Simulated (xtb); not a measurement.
# CH2Cl2GaN (SMILES C=[N][Ga]([Cl])[Cl]): GFN2-xTB

Aim: the vertical singlet–triplet gap of CH2Cl2GaN at GFN2-xTB, from 2 runs. 

The results are computed with xtb 6.7.1.

18 further runs of the same task are left out: 18 set aside as unsound or not needed.

### Step 1. The structure to begin with

CH2Cl2GaN: 7 atoms, total charge 0, spin state singlet. As SMILES, `C=[N][Ga]([Cl])[Cl]`. The shape comes from GFN2-xTB, which is rough for such elements, and wasn't checked as a minimum.

Bond lengths: C1–N2 1.254 Å, N2–Ga3 1.933 Å, Ga3–Cl4 2.081 Å, Ga3–Cl5 2.111 Å, C1–H6 1.091 Å, C1–H7 1.099 Å. Angles: C1–N2–Ga3 120.4°, N2–Ga3–Cl4 118.5°, N2–Ga3–Cl5 119.0°, Cl4–Ga3–Cl5 122.5°, N2–C1–H6 118.4°, N2–C1–H7 125.8°, H6–C1–H7 115.8°.

### Step 2. Energy and gradient at GFN2-xTB

Input file in.coord:

```
$coord angs
     0.2359800     0.4215700     1.3843800  C
    -0.3249600    -0.5059800     0.7542900  N
    -0.3040400    -0.5282900    -1.1783900  Ga
    -1.2560200    -2.0943300    -2.1638200  Cl
     0.6767000     1.0321000    -2.2079500  Cl
     0.2052500     0.4011900     2.4745800  H
     0.7670900     1.2737400     0.9369100  H
$end
```

Command:

```sh
$ xtb in.coord --grad --chrg 0 --json > in.out 2> xtb.err
```

Standard output:

```text
* xtb version 6.7.1
[...]
          :  # basis functions                  40          :
[...]
          :  # electrons                        28          :
[...]
          :  Hamiltonian                  GFN2-xTB          :
[...]
          :  net charge                          0          :
          :  unpaired electrons                  0          :
[...]
   *** convergence criteria satisfied after 14 iterations ***
[...]
         ::                     SUMMARY                     ::
         :::::::::::::::::::::::::::::::::::::::::::::::::::::
         :: total energy             -16.476282699435 Eh    ::
         :: gradient norm              0.000743232666 Eh/a0 ::
         :: HOMO-LUMO gap              2.861158474594 eV    ::
         ::.................................................::
         :: SCC energy               -16.566721304907 Eh    ::
         :: -> isotropic ES            0.019257094297 Eh    ::
         :: -> anisotropic ES         -0.000265916653 Eh    ::
         :: -> anisotropic XC          0.008701571322 Eh    ::
         :: -> dispersion             -0.005332838245 Eh    ::
         :: repulsion energy           0.090438605472 Eh    ::
         :: add. restraining           0.000000000000 Eh    ::
         :: total charge               0.000000000000 e     ::
         :::::::::::::::::::::::::::::::::::::::::::::::::::::
[...]
        14        2.0000           -0.3998499             -10.8805 (HOMO)
        15                         -0.2947042              -8.0193 (LUMO)
[...]
     #   Z          covCN         q      C6AA      α(0)
     1   6          2.852     0.070    26.431     8.426
     2   7          1.710    -0.169    25.356     7.446
     3  31          2.478     0.041   217.727    33.090
     4  17          0.793    -0.026    99.860    15.287
     5  17          0.792    -0.073   101.307    15.397
     6   1          0.924     0.081     1.965     2.192
     7   1          0.923     0.076     2.022     2.224
[...]
molecular dipole:
                 x           y           z       tot (Debye)
 q only:        0.221       0.380       0.777
   full:        0.353       0.591       0.717       2.527
molecular quadrupole (traceless):
[...]
          | TOTAL ENERGY              -16.476282699435 Eh   |
          | GRADIENT NORM               0.000743232666 Eh/α |
          | HOMO-LUMO GAP               2.861158474594 eV   |
           -------------------------------------------------
[...]
```

Standard error:

```text
normal termination of xtb
```

Wall time 0.034 s (1 thread of Arm Neoverse N1, shared host).

### Step 3. The triplet

Input file xcontrol:

```
$chrg 0
$spin 2
$end
```

in.coord is that of step 2.

Command:

```sh
$ xtb --grad -I xcontrol -- in.coord > xtb.out
```

Standard output:

```text
* xtb version 6.7.1
[...]
          :  # basis functions                  40          :
[...]
          :  # electrons                        28          :
[...]
          :  Hamiltonian                  GFN2-xTB          :
[...]
          :  net charge                          0          :
          :  unpaired electrons                  2          :
[...]
   *** convergence criteria satisfied after 38 iterations ***
[...]
         ::                     SUMMARY                     ::
         :::::::::::::::::::::::::::::::::::::::::::::::::::::
         :: total energy             -16.357793632699 Eh    ::
         :: gradient norm              0.054811814124 Eh/a0 ::
         :: HOMO-LUMO gap              0.007072017826 eV    ::
         ::.................................................::
         :: SCC energy               -16.448232238171 Eh    ::
         :: -> isotropic ES            0.012397100004 Eh    ::
         :: -> anisotropic ES         -0.001350244770 Eh    ::
         :: -> anisotropic XC          0.007254942840 Eh    ::
         :: -> dispersion             -0.005240601237 Eh    ::
         :: repulsion energy           0.090438605472 Eh    ::
         :: add. restraining           0.000000000000 Eh    ::
         :: total charge               0.000000000399 e     ::
         :::::::::::::::::::::::::::::::::::::::::::::::::::::
[...]
        15        0.5341           -0.2857201              -7.7748 (HOMO)
        16        0.4659           -0.2854602              -7.7678 (LUMO)
[...]
     #   Z          covCN         q      C6AA      α(0)
     1   6          2.852    -0.015    28.376     8.731
     2   7          1.710    -0.113    24.137     7.265
     3  31          2.478    -0.015   219.181    33.201
     4  17          0.793    -0.040   100.272    15.318
     5  17          0.792    -0.067   101.111    15.382
     6   1          0.924     0.114     1.665     2.018
     7   1          0.923     0.135     1.495     1.912
[...]
molecular dipole:
                 x           y           z       tot (Debye)
 q only:        0.320       0.549       1.044
   full:        0.449       0.772       1.197       3.796
molecular quadrupole (traceless):
[...]
          | TOTAL ENERGY              -16.357793632699 Eh   |
          | GRADIENT NORM               0.054811814124 Eh/α |
          | HOMO-LUMO GAP               0.007072017826 eV   |
           -------------------------------------------------
[...]
```

Standard error:

```text
normal termination of xtb
```

It took 0.046 s on 1 thread of Arm Neoverse N1, shared host.

### Step 4. What came out

At GFN2-xTB:

| quantity | value |
| --- | --- |
| singlet: total energy | -16.47628 Eh |
| singlet: dipole moment | 2.53 D |
| singlet: HOMO energy | -10.88 eV |
| singlet: LUMO energy | -8.02 eV |
| singlet: HOMO–LUMO gap | 2.86 eV |
| singlet: dispersion energy | -14.00 kJ/mol |
| singlet: largest force on an atom | 0.027 eV/Å |
| singlet: mean polarisability (D4 model) | 84.1 bohr³ |
| triplet: total energy | -16.35779 Eh |
| triplet: dipole moment | 3.80 D |
| triplet: HOMO energy (partly filled) | -7.77 eV |
| triplet: LUMO energy | -7.77 eV |
| triplet: dispersion energy | -13.76 kJ/mol |
| triplet: largest force on an atom | 2.200 eV/Å |
| triplet: mean polarisability (D4 model) | 83.8 bohr³ |
| vertical energy of the triplet above the singlet | 3.224 eV |

What this shows: The method runs without spin polarisation, so open shells lack the exchange term that lowers high spin: such gaps come out too high and can have the wrong sign. At this shape the triplet lies 3.22 eV (74 kcal/mol) above the singlet. Mulliken charges (singlet) run from -0.17 on N2 to +0.08 on H6. Mulliken charges (triplet) run from -0.11 on N2 to +0.14 on H7.
